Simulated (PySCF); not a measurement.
# RbSb (triplet): changing the method, part 2 of 3

PySCF 2.14.0; each run moves one setting of the base script, with the edits that it forces. Earlier steps stand in the parts before.

## 3. Geometry optimisation

Run 1 changes step after the SCF: mp2 → optimize.

input.py reads:

```python
from pyscf import gto, scf
from pyscf.geomopt.geometric_solver import optimize

mol = gto.M(
    atom='Rb 0 0 0; Sb 0 0 3.939',
    basis='def2-svpd',
    ecp={'Rb': 'def2-svpd', 'Sb': 'def2-svpd'},
    charge=0,
    spin=2,
    verbose=4,
)
mf = scf.UHF(mol)
mf.kernel()
mol_eq = optimize(mf, maxsteps=30)
print('optimised geometry (angstrom)')
print(mol_eq.tostring('raw'))
print('orbital energies (hartree):', [e[max(0, n-3):n+3].round(4) for e, n in zip(mf.mo_energy, mol.nelec)])
```

Run with:

```bash
$ python input.py
```

Standard output:

```text
[... 36 set-up lines left out, the same as in an earlier log ...]
init E= -233.953964358885
[... the frontier-level lines of each cycle are left out ...]

cycle= 1 E= -262.399020824831  delta_E= -28.4  |g|= 1.17  |ddm|= 6.73
cycle= 2 E= -262.56566876465  delta_E= -0.167  |g|= 0.636  |ddm|=  3.7
cycle= 3 E= -263.032020945202  delta_E= -0.466  |g|=  0.2  |ddm|= 1.69
cycle= 4 E= -263.075569911271  delta_E= -0.0435  |g|= 0.0499  |ddm|= 0.536
cycle= 5 E= -263.080046042269  delta_E= -0.00448  |g|= 0.0101  |ddm|= 0.265
cycle= 6 E= -263.080377910933  delta_E= -0.000332  |g|= 0.00481  |ddm|= 0.0554
cycle= 7 E= -263.080567712743  delta_E= -0.00019  |g|= 0.00413  |ddm|= 0.0395
cycle= 8 E= -263.080779846236  delta_E= -0.000212  |g|= 0.00367  |ddm|= 0.048
cycle= 9 E= -263.08126945817  delta_E= -0.00049  |g|= 0.00248  |ddm|= 0.145
cycle= 10 E= -263.081526335292  delta_E= -0.000257  |g|= 0.00218  |ddm|= 0.131
cycle= 11 E= -263.081553813594  delta_E= -2.75e-05  |g|= 0.00118  |ddm|= 0.0177
cycle= 12 E= -263.081640062424  delta_E= -8.62e-05  |g|= 0.00153  |ddm|= 0.106
cycle= 13 E= -263.081651091049  delta_E= -1.1e-05  |g|= 0.000315  |ddm|= 0.0169
cycle= 14 E= -263.081657258489  delta_E= -6.17e-06  |g|= 0.000437  |ddm|= 0.0376
cycle= 15 E= -263.081657936545  delta_E= -6.78e-07  |g|= 4.18e-05  |ddm|= 0.00427
cycle= 16 E= -263.081657976728  delta_E= -4.02e-08  |g|= 2.83e-05  |ddm|= 0.00285
cycle= 17 E= -263.081657979445  delta_E= -2.72e-09  |g|= 7.65e-06  |ddm|= 0.000431
cycle= 18 E= -263.081657979884  delta_E= -4.39e-10  |g|= 1.86e-06  |ddm|= 0.000168
Extra cycle  E= -263.081657979894  delta_E= -1.09e-11  |g|= 1.21e-06  |ddm|= 8.49e-06
converged SCF energy = -263.081657979894  <S^2> = 2.2983744  2S+1 = 3.1927258
Create scanner for <class 'pyscf.grad.uhf.Gradients'>
Create scanner for <class 'pyscf.scf.uhf.UHF'>
input.py

Current date and time:

#|     Arguments passed to driver run_optimizer():      |#
logIni                    <dir>
maxiter                   30
----------------------------------------------------------
Custom engine selected.
Bonds will be generated from interatomic distances less than 1.20 times sum of covalent radii
6 internal coordinates being used (instead of 6 Cartesians)
Internal coordinate system (atoms numbered from 1):
Distance 1-2
Translation-X 1-2
Translation-Y 1-2
Translation-Z 1-2
Rotation-A 1-2
Rotation-B 1-2
Rotation-C 1-2
> ===== Optimization Info: ====
> Job type: Energy minimization
> Maximum number of optimization cycles: 30
> Initial / maximum trust radius (Angstrom): 0.100 / 0.300
> Convergence Criteria:
> Will converge when all 5 criteria are reached:
>  |Delta-E| < 1.00e-06
>  RMS-Grad  < 3.00e-04
>  Max-Grad  < 4.50e-04
>  RMS-Disp  < 1.20e-03
>  Max-Disp  < 1.80e-03
> === End Optimization Info ===

Geometry optimization cycle 1
Cartesian coordinates (Angstrom)
 Atom        New coordinates             dX        dY        dZ
  Rb   0.000000   0.000000   0.000000    0.000000  0.000000  0.000000
  Sb   0.000000   0.000000   3.939000    0.000000  0.000000  0.000000

WARN: Mole.unit (angstrom) is changed to Bohr

New geometry
   1 Rb     0.000000000000   0.000000000000   0.000000000000 AA    0.000000000000   0.000000000000   0.000000000000 Bohr
   2 Sb     0.000000000000   0.000000000000   3.939000000000 AA    0.000000000000   0.000000000000   7.443631204662 Bohr

******** <class 'pyscf.scf.hf.UHF_Scanner'> ********
method = UHF_Scanner
initial guess = minao
damping factor = 0
level_shift factor = 0
DIIS = <class 'pyscf.scf.diis.CDIIS'>
diis_start_cycle = 1
diis_space = 8
diis_damp = 0
SCF conv_tol = 1e-09
SCF conv_tol_grad = None
SCF max_cycles = 50
direct_scf = True
direct_scf_tol = 1e-13
number electrons alpha = 17  beta = 15
Set gradient conv threshold to 3.16228e-05
init E= -263.081657979894
cycle= 1 E= -263.0816579799  delta_E= -5.34e-12  |g|= 8.52e-07  |ddm|= 5.51e-06
Extra cycle  E= -263.081657979903  delta_E= -3.35e-12  |g|= 6.69e-07  |ddm|= 4.16e-06
converged SCF energy = -263.081657979903  <S^2> = 2.2983798  2S+1 = 3.1927291

******** <class 'pyscf.grad.rhf.Gradients_Scanner'> for <class 'pyscf.scf.hf.UHF_Scanner'> ********
unit = Eh/Bohr
--------------- UHF_Scanner gradients ---------------
         x                y                z
0 Rb     0.0000000000    -0.0000000000    -0.0050082786
1 Sb    -0.0000000000     0.0000000000     0.0050082786
----------------------------------------------
cycle 1: E = -263.08165798  dE = -263.082  norm(grad) = 0.00708278
Step    0 : Gradient = 5.008e-03/5.008e-03 (rms/max) Energy = -263.0816579799
Hessian Eigenvalues: 1.11625e-02 5.00000e-02 5.00000e-02 ... 5.00000e-02 5.00000e-02 5.00000e-02

Geometry optimization cycle 2
Cartesian coordinates (Angstrom)
 Atom        New coordinates             dX        dY        dZ
  Rb  -0.000000   0.000000   0.100000   -0.000000  0.000000  0.100000
  Sb   0.000000  -0.000000   3.839000    0.000000 -0.000000 -0.100000
New geometry
   1 Rb    -0.000000000000   0.000000000000   0.100000000003 AA   -0.000000000000   0.000000000000   0.188972612463 Bohr
   2 Sb     0.000000000000  -0.000000000000   3.838999999997 AA    0.000000000000  -0.000000000000   7.254658592199 Bohr

******** <class 'pyscf.scf.hf.UHF_Scanner'> ********
method = UHF_Scanner
initial guess = minao
damping factor = 0
level_shift factor = 0
DIIS = <class 'pyscf.scf.diis.CDIIS'>
diis_start_cycle = 1
diis_space = 8
diis_damp = 0
SCF conv_tol = 1e-09
SCF conv_tol_grad = None
SCF max_cycles = 50
direct_scf = True
direct_scf_tol = 1e-13
number electrons alpha = 17  beta = 15
Set gradient conv threshold to 3.16228e-05
init E= -263.083017360204
cycle= 1 E= -263.082915743612  delta_E= 0.000102  |g|= 0.0063  |ddm|= 0.0529
cycle= 2 E= -263.083026990676  delta_E= -0.000111  |g|= 0.00363  |ddm|= 0.0264
cycle= 3 E= -263.083100142036  delta_E= -7.32e-05  |g|= 0.00318  |ddm|= 0.0201
cycle= 4 E= -263.083216486533  delta_E= -0.000116  |g|= 0.00273  |ddm|= 0.0356
cycle= 5 E= -263.08339681657  delta_E= -0.00018  |g|= 0.0021  |ddm|= 0.0672
cycle= 6 E= -263.083602125106  delta_E= -0.000205  |g|= 0.00113  |ddm|= 0.138
cycle= 7 E= -263.083604900725  delta_E= -2.78e-06  |g|= 0.000703  |ddm|= 0.00462
cycle= 8 E= -263.083618579563  delta_E= -1.37e-05  |g|= 0.000554  |ddm|= 0.0485
cycle= 9 E= -263.08361951101  delta_E= -9.31e-07  |g|= 0.000109  |ddm|= 0.00629
cycle= 10 E= -263.083619535764  delta_E= -2.48e-08  |g|= 6.33e-05  |ddm|= 0.00252
cycle= 11 E= -263.083619554636  delta_E= -1.89e-08  |g|= 1.94e-05  |ddm|= 0.00188
cycle= 12 E= -263.083619556858  delta_E= -2.22e-09  |g|= 2.88e-06  |ddm|= 0.000345
cycle= 13 E= -263.083619557012  delta_E= -1.54e-10  |g|= 2e-06  |ddm|= 0.000153
Extra cycle  E= -263.083619557018  delta_E= -6.14e-12  |g|= 7.85e-07  |ddm|= 8.92e-06
converged SCF energy = -263.083619557018  <S^2> = 2.0867288  2S+1 = 3.0572725

******** <class 'pyscf.grad.rhf.Gradients_Scanner'> for <class 'pyscf.scf.hf.UHF_Scanner'> ********
unit = Eh/Bohr
--------------- UHF_Scanner gradients ---------------
         x                y                z
0 Rb     0.0000000000     0.0000000000    -0.0042486803
1 Sb    -0.0000000000    -0.0000000000     0.0042486803
----------------------------------------------
cycle 2: E = -263.083619557  dE = -0.00196158  norm(grad) = 0.00600854
Step    1 : Displace = 1.000e-01/1.000e-01 (rms/max) Trust = 1.000e-01 (=) Grad = 4.249e-03/4.249e-03 (rms/max) E (change) = -263.0836195570 (-1.962e-03) Quality = 1.790
Hessian Eigenvalues: 2.00981e-03 5.00000e-02 5.00000e-02 ... 5.00000e-02 5.00000e-02 5.00000e-02

Geometry optimization cycle 3
Cartesian coordinates (Angstrom)
 Atom        New coordinates             dX        dY        dZ
  Rb  -0.000000   0.000000   0.241421   -0.000000  0.000000  0.141421
  Sb   0.000000  -0.000000   3.697579    0.000000 -0.000000 -0.141421
New geometry
   1 Rb    -0.000000000000   0.000000000000   0.241421356246 AA   -0.000000000000   0.000000000000   0.456220243927 Bohr
   2 Sb     0.000000000000  -0.000000000000   3.697578643756 AA    0.000000000000  -0.000000000000   6.987410960740 Bohr

******** <class 'pyscf.scf.hf.UHF_Scanner'> ********
method = UHF_Scanner
initial guess = minao
damping factor = 0
level_shift factor = 0
DIIS = <class 'pyscf.scf.diis.CDIIS'>
diis_start_cycle = 1
diis_space = 8
diis_damp = 0
SCF conv_tol = 1e-09
SCF conv_tol_grad = None
SCF max_cycles = 50
direct_scf = True
direct_scf_tol = 1e-13
number electrons alpha = 17  beta = 15
Set gradient conv threshold to 3.16228e-05
init E= -263.084287162227
cycle= 1 E= -263.083192435283  delta_E= 0.00109  |g|= 0.00977  |ddm|= 0.092
cycle= 2 E= -263.083358533258  delta_E= -0.000166  |g|= 0.00424  |ddm|= 0.0345
cycle= 3 E= -263.083414916234  delta_E= -5.64e-05  |g|= 0.00279  |ddm|= 0.0174
cycle= 4 E= -263.083474249249  delta_E= -5.93e-05  |g|= 0.00202  |ddm|= 0.0232
cycle= 5 E= -263.083528221618  delta_E= -5.4e-05  |g|= 0.00142  |ddm|= 0.029
cycle= 6 E= -263.083573363441  delta_E= -4.51e-05  |g|= 0.000529  |ddm|= 0.0456
cycle= 7 E= -263.083577758212  delta_E= -4.39e-06  |g|= 0.000161  |ddm|= 0.0148
cycle= 8 E= -263.083578033283  delta_E= -2.75e-07  |g|= 5.37e-05  |ddm|= 0.00449
cycle= 9 E= -263.083578047396  delta_E= -1.41e-08  |g|= 1.27e-05  |ddm|= 0.000528
cycle= 10 E= -263.083578048072  delta_E= -6.76e-10  |g|= 4.05e-06  |ddm|= 0.0001
Extra cycle  E= -263.083578048119  delta_E= -4.76e-11  |g|= 2.35e-06  |ddm|= 1.5e-05
converged SCF energy = -263.083578048119  <S^2> = 2.0324091  2S+1 = 3.0215288

******** <class 'pyscf.grad.rhf.Gradients_Scanner'> for <class 'pyscf.scf.hf.UHF_Scanner'> ********
unit = Eh/Bohr
--------------- UHF_Scanner gradients ---------------
         x                y                z
0 Rb    -0.0000000000    -0.0000000000     0.0060306093
1 Sb     0.0000000000     0.0000000000    -0.0060306093
----------------------------------------------
cycle 3: E = -263.083578048  dE = 4.15089e-05  norm(grad) = 0.00852857
Step    2 : Displace = 1.414e-01/1.414e-01 (rms/max) Trust = 1.414e-01 (+) Grad = 6.031e-03/6.031e-03 (rms/max) E (change) = -263.0835780481 (+4.151e-05) Quality = -0.021
Hessian Eigenvalues: 1.92318e-02 5.00000e-02 5.00000e-02 ... 5.00000e-02 5.00000e-02 5.00000e-02

Geometry optimization cycle 4
Cartesian coordinates (Angstrom)
 Atom        New coordinates             dX        dY        dZ
  Rb  -0.000000   0.000000   0.170711    0.000000  0.000000 -0.070711
  Sb   0.000000  -0.000000   3.768289   -0.000000 -0.000000  0.070711
New geometry
   1 Rb    -0.000000000000   0.000000000000   0.170710678125 AA   -0.000000000000   0.000000000000   0.322596428195 Bohr
   2 Sb     0.000000000000  -0.000000000000   3.768289321877 AA    0.000000000000  -0.000000000000   7.121034776470 Bohr

******** <class 'pyscf.scf.hf.UHF_Scanner'> ********
method = UHF_Scanner
initial guess = minao
damping factor = 0
level_shift factor = 0
DIIS = <class 'pyscf.scf.diis.CDIIS'>
diis_start_cycle = 1
diis_space = 8
diis_damp = 0
SCF conv_tol = 1e-09
SCF conv_tol_grad = None
SCF max_cycles = 50
direct_scf = True
direct_scf_tol = 1e-13
number electrons alpha = 17  beta = 15
Set gradient conv threshold to 3.16228e-05
init E= -263.086928439035
cycle= 1 E= -263.084215685979  delta_E= 0.00271  |g|= 0.00477  |ddm|= 0.0499
cycle= 2 E= -263.084251672443  delta_E= -3.6e-05  |g|= 0.00192  |ddm|= 0.0161
cycle= 3 E= -263.084261149487  delta_E= -9.48e-06  |g|= 0.00109  |ddm|= 0.00704
cycle= 4 E= -263.084268793721  delta_E= -7.64e-06  |g|= 0.000713  |ddm|= 0.0079
cycle= 5 E= -263.084274247869  delta_E= -5.45e-06  |g|= 0.000527  |ddm|= 0.00791
cycle= 6 E= -263.084279760293  delta_E= -5.51e-06  |g|= 0.000308  |ddm|= 0.0122
cycle= 7 E= -263.084282169437  delta_E= -2.41e-06  |g|= 7.98e-05  |ddm|= 0.0126
cycle= 8 E= -263.084282260898  delta_E= -9.15e-08  |g|= 2.82e-05  |ddm|= 0.00255
cycle= 9 E= -263.084282265563  delta_E= -4.67e-09  |g|= 8.89e-06  |ddm|= 0.000504
cycle= 10 E= -263.084282265987  delta_E= -4.23e-10  |g|= 2.37e-06  |ddm|= 0.00017
Extra cycle  E= -263.084282266006  delta_E= -1.88e-11  |g|= 1.27e-06  |ddm|= 1.38e-05
converged SCF energy = -263.084282266006  <S^2> = 2.0482456  2S+1 = 3.0319932

******** <class 'pyscf.grad.rhf.Gradients_Scanner'> for <class 'pyscf.scf.hf.UHF_Scanner'> ********
unit = Eh/Bohr
--------------- UHF_Scanner gradients ---------------
         x                y                z
0 Rb    -0.0000000000    -0.0000000000    -0.0003234495
1 Sb     0.0000000000     0.0000000000     0.0003234495
----------------------------------------------
cycle 4: E = -263.084282266  dE = -0.000704218  norm(grad) = 0.000457427
Step    3 : Displace = 7.071e-02/7.071e-02 (rms/max) Trust = 7.071e-02 (-) Grad = 3.234e-04/3.234e-04 (rms/max) E (change) = -263.0842822660 (-7.042e-04) Quality = 0.761
Hessian Eigenvalues: 2.37759e-02 5.00000e-02 5.00000e-02 ... 5.00000e-02 5.00000e-02 5.00000e-02

Geometry optimization cycle 5
Cartesian coordinates (Angstrom)
 Atom        New coordinates             dX        dY        dZ
  Rb   0.000000   0.000000   0.174310    0.000000  0.000000  0.003599
  Sb  -0.000000  -0.000000   3.764690   -0.000000 -0.000000 -0.003599
New geometry
   1 Rb     0.000000000000   0.000000000000   0.174310161690 AA    0.000000000000   0.000000000000   0.329398466322 Bohr
   2 Sb    -0.000000000000  -0.000000000000   3.764689838314 AA   -0.000000000000  -0.000000000000   7.114232738347 Bohr

******** <class 'pyscf.scf.hf.UHF_Scanner'> ********
method = UHF_Scanner
initial guess = minao
damping factor = 0
level_shift factor = 0
DIIS = <class 'pyscf.scf.diis.CDIIS'>
diis_start_cycle = 1
diis_space = 8
diis_damp = 0
SCF conv_tol = 1e-09
SCF conv_tol_grad = None
SCF max_cycles = 50
direct_scf = True
direct_scf_tol = 1e-13
number electrons alpha = 17  beta = 15
Set gradient conv threshold to 3.16228e-05
init E= -263.084218579831
cycle= 1 E= -263.084284682387  delta_E= -6.61e-05  |g|= 0.000238  |ddm|= 0.00236
cycle= 2 E= -263.084284777943  delta_E= -9.56e-08  |g|= 9.98e-05  |ddm|= 0.000821
cycle= 3 E= -263.084284806995  delta_E= -2.91e-08  |g|= 6.2e-05  |ddm|= 0.00039
cycle= 4 E= -263.084284834596  delta_E= -2.76e-08  |g|= 4.38e-05  |ddm|= 0.000484
cycle= 5 E= -263.084284857757  delta_E= -2.32e-08  |g|= 3.27e-05  |ddm|= 0.000547
cycle= 6 E= -263.084284882388  delta_E= -2.46e-08  |g|= 1.64e-05  |ddm|= 0.000942
cycle= 7 E= -263.084284888861  delta_E= -6.47e-09  |g|= 4.03e-06  |ddm|= 0.000665
cycle= 8 E= -263.084284889077  delta_E= -2.15e-10  |g|= 1.34e-06  |ddm|= 0.000127
Extra cycle  E= -263.084284889083  delta_E= -5.85e-12  |g|= 7.73e-07  |ddm|= 9.15e-06
converged SCF energy = -263.084284889083  <S^2> = 2.0470985  2S+1 = 3.0312364

******** <class 'pyscf.grad.rhf.Gradients_Scanner'> for <class 'pyscf.scf.hf.UHF_Scanner'> ********
unit = Eh/Bohr
--------------- UHF_Scanner gradients ---------------
         x                y                z
0 Rb    -0.0000000000    -0.0000000000    -0.0000612089
1 Sb     0.0000000000     0.0000000000     0.0000612089
----------------------------------------------
cycle 5: E = -263.084284889  dE = -2.62308e-06  norm(grad) = 8.65625e-05
Step    4 : Displace = 3.599e-03/3.599e-03 (rms/max) Trust = 1.000e-01 (+) Grad = 6.121e-05/6.121e-05 (rms/max) E (change) = -263.0842848891 (-2.623e-06) Quality = 1.192
Hessian Eigenvalues: 1.92766e-02 5.00000e-02 5.00000e-02 ... 5.00000e-02 5.00000e-02 5.00000e-02

Geometry optimization cycle 6
Cartesian coordinates (Angstrom)
 Atom        New coordinates             dX        dY        dZ
  Rb   0.000000   0.000000   0.175150    0.000000  0.000000  0.000840
  Sb  -0.000000  -0.000000   3.763850   -0.000000 -0.000000 -0.000840
New geometry
   1 Rb     0.000000000000   0.000000000000   0.175150308665 AA    0.000000000000   0.000000000000   0.330986114009 Bohr
   2 Sb    -0.000000000000  -0.000000000000   3.763849691342 AA   -0.000000000000  -0.000000000000   7.112645090665 Bohr

******** <class 'pyscf.scf.hf.UHF_Scanner'> ********
method = UHF_Scanner
initial guess = minao
damping factor = 0
level_shift factor = 0
DIIS = <class 'pyscf.scf.diis.CDIIS'>
diis_start_cycle = 1
diis_space = 8
diis_damp = 0
SCF conv_tol = 1e-09
SCF conv_tol_grad = None
SCF max_cycles = 50
direct_scf = True
direct_scf_tol = 1e-13
number electrons alpha = 17  beta = 15
Set gradient conv threshold to 3.16228e-05
init E= -263.084268939605
cycle= 1 E= -263.08428497386  delta_E= -1.6e-05  |g|= 5.57e-05  |ddm|= 0.000554
cycle= 2 E= -263.084284979083  delta_E= -5.22e-09  |g|= 2.33e-05  |ddm|= 0.000192
cycle= 3 E= -263.08428498067  delta_E= -1.59e-09  |g|= 1.45e-05  |ddm|= 9.15e-05
cycle= 4 E= -263.084284982174  delta_E= -1.5e-09  |g|= 1.02e-05  |ddm|= 0.000113
cycle= 5 E= -263.084284983439  delta_E= -1.26e-09  |g|= 7.64e-06  |ddm|= 0.000128
cycle= 6 E= -263.08428498478  delta_E= -1.34e-09  |g|= 3.79e-06  |ddm|= 0.000221
cycle= 7 E= -263.084284985124  delta_E= -3.45e-10  |g|= 9.15e-07  |ddm|= 0.000154
Extra cycle  E= -263.084284985128  delta_E= -3.41e-12  |g|= 6.18e-07  |ddm|= 6.04e-06
converged SCF energy = -263.084284985128  <S^2> = 2.0468407  2S+1 = 3.0310663

******** <class 'pyscf.grad.rhf.Gradients_Scanner'> for <class 'pyscf.scf.hf.UHF_Scanner'> ********
unit = Eh/Bohr
--------------- UHF_Scanner gradients ---------------
         x                y                z
0 Rb     0.0000000000     0.0000000000     0.0000009345
1 Sb    -0.0000000000    -0.0000000000    -0.0000009345
----------------------------------------------
cycle 6: E = -263.084284985  dE = -9.60451e-08  norm(grad) = 1.32165e-06
Step    5 : Displace = 8.401e-04/8.401e-04 (rms/max) Trust = 1.414e-01 (+) Grad = 9.345e-07/9.345e-07 (rms/max) E (change) = -263.0842849851 (-9.605e-08) Quality = 0.988
Hessian Eigenvalues: 1.92766e-02 5.00000e-02 5.00000e-02 ... 5.00000e-02 5.00000e-02 5.00000e-02
Converged! =D

    #| If this code has benefited your research, please support us by citing: |#
    #| Wang, L.-P.; Song, C.C. (2016) "Geometry optimization made simple with |#
    #| translation and rotation coordinates", J. Chem, Phys. 144, 214108.     |#
    #|                                     |#
optimised geometry (angstrom)
Rb          0.00000000        0.00000000        0.17515031
Sb         -0.00000000       -0.00000000        3.76384969
orbital energies (hartree): [array([-0.2697, -0.2697, -0.2506, -0.0062,  0.0077,  0.0077]), array([-0.8198, -0.4732, -0.1525, -0.0102,  0.0054,  0.0054])]
```

Wall time 23 s (1 thread, shared host).

Outcome: at the starting geometry E(SCF) = -263.081658 Eh (no change), ⟨S²⟩ = 2.298, optimised bond 3.589 Å in 6 steps; the optimisation lowers the energy by 0.071 eV.

Along the way: (the energy doesn't fall at every step)

| step | energy from step 1 (hartree) |
| --- | --- |
| 1 | 0.000000 |
| 2 | -0.001962 |
| 3 | -0.001920 |
| 4 | -0.002624 |
| 5 | -0.002627 |
| 6 | -0.002627 |

The bond:

| bond | before (Å) | after (Å) | change (Å) |
| --- | --- | --- | --- |
| Rb1–Sb2 | 3.939 | 3.589 | -0.350 |

## 4. MP2

Run 2 changes frozen orbitals: 4 → none.

input.py reads:

```python
from pyscf import gto, scf, mp

mol = gto.M(
    atom='Rb 0 0 0; Sb 0 0 3.939',
    basis='def2-svpd',
    ecp={'Rb': 'def2-svpd', 'Sb': 'def2-svpd'},
    charge=0,
    spin=2,
    verbose=4,
)
mf = scf.UHF(mol)
mf.kernel()
mp.MP2(mf).kernel()
mf.dip_moment()
print('orbital energies (hartree):', [e[max(0, n-3):n+3].round(4) for e, n in zip(mf.mo_energy, mol.nelec)])
```

Run with:

```bash
$ python input.py
```

Standard output:

```text
[... 36 set-up lines left out, the same as in an earlier log ...]
init E= -233.953964358885
[... the frontier-level lines of each cycle are left out ...]

cycle= 1 E= -262.399020824831  delta_E= -28.4  |g|= 1.17  |ddm|= 6.73
cycle= 2 E= -262.56566876465  delta_E= -0.167  |g|= 0.636  |ddm|=  3.7
cycle= 3 E= -263.032020945202  delta_E= -0.466  |g|=  0.2  |ddm|= 1.69
cycle= 4 E= -263.075569911271  delta_E= -0.0435  |g|= 0.0499  |ddm|= 0.536
cycle= 5 E= -263.080046042269  delta_E= -0.00448  |g|= 0.0101  |ddm|= 0.265
cycle= 6 E= -263.080377910933  delta_E= -0.000332  |g|= 0.00481  |ddm|= 0.0554
cycle= 7 E= -263.080567712743  delta_E= -0.00019  |g|= 0.00413  |ddm|= 0.0395
cycle= 8 E= -263.080779846236  delta_E= -0.000212  |g|= 0.00367  |ddm|= 0.048
cycle= 9 E= -263.08126945817  delta_E= -0.00049  |g|= 0.00248  |ddm|= 0.145
cycle= 10 E= -263.081526335292  delta_E= -0.000257  |g|= 0.00218  |ddm|= 0.131
cycle= 11 E= -263.081553813594  delta_E= -2.75e-05  |g|= 0.00118  |ddm|= 0.0177
cycle= 12 E= -263.081640062424  delta_E= -8.62e-05  |g|= 0.00153  |ddm|= 0.106
cycle= 13 E= -263.081651091049  delta_E= -1.1e-05  |g|= 0.000315  |ddm|= 0.0169
cycle= 14 E= -263.081657258489  delta_E= -6.17e-06  |g|= 0.000437  |ddm|= 0.0376
cycle= 15 E= -263.081657936545  delta_E= -6.78e-07  |g|= 4.18e-05  |ddm|= 0.00427
cycle= 16 E= -263.081657976728  delta_E= -4.02e-08  |g|= 2.83e-05  |ddm|= 0.00285
cycle= 17 E= -263.081657979445  delta_E= -2.72e-09  |g|= 7.65e-06  |ddm|= 0.000431
cycle= 18 E= -263.081657979884  delta_E= -4.39e-10  |g|= 1.86e-06  |ddm|= 0.000168
Extra cycle  E= -263.081657979894  delta_E= -1.09e-11  |g|= 1.21e-06  |ddm|= 8.49e-06
converged SCF energy = -263.081657979894  <S^2> = 2.2983744  2S+1 = 3.1927258

******** <class 'pyscf.mp.ump2.UMP2'> ********
nocc = (np.int64(17), np.int64(15)), nmo = (59, 59)
E(UMP2) = -263.23468766898  E_corr = -0.153029689085535
E(SCS-UMP2) = -263.225436767915  E_corr = -0.143778788021066
E_corr(same-spin) = -0.0459886602479713
E_corr(oppo-spin) = -0.107041028837563
Dipole moment(X, Y, Z, Debye):  0.00000,  0.00000, -9.18233
orbital energies (hartree): [array([-0.2697, -0.2697, -0.2506, -0.0062,  0.0077,  0.0077]), array([-0.8198, -0.4732, -0.1525, -0.0102,  0.0054,  0.0054])]
```

Run time: 2.6 s. Hardware: 1 thread, shared host.

This run: E(SCF) = -263.081658 Eh (no change), E(MP2) − E(SCF) = -0.15303 Eh, ⟨S²⟩ = 2.298, μ = 9.18 D (of the SCF density).

[end of part 2 of 3]
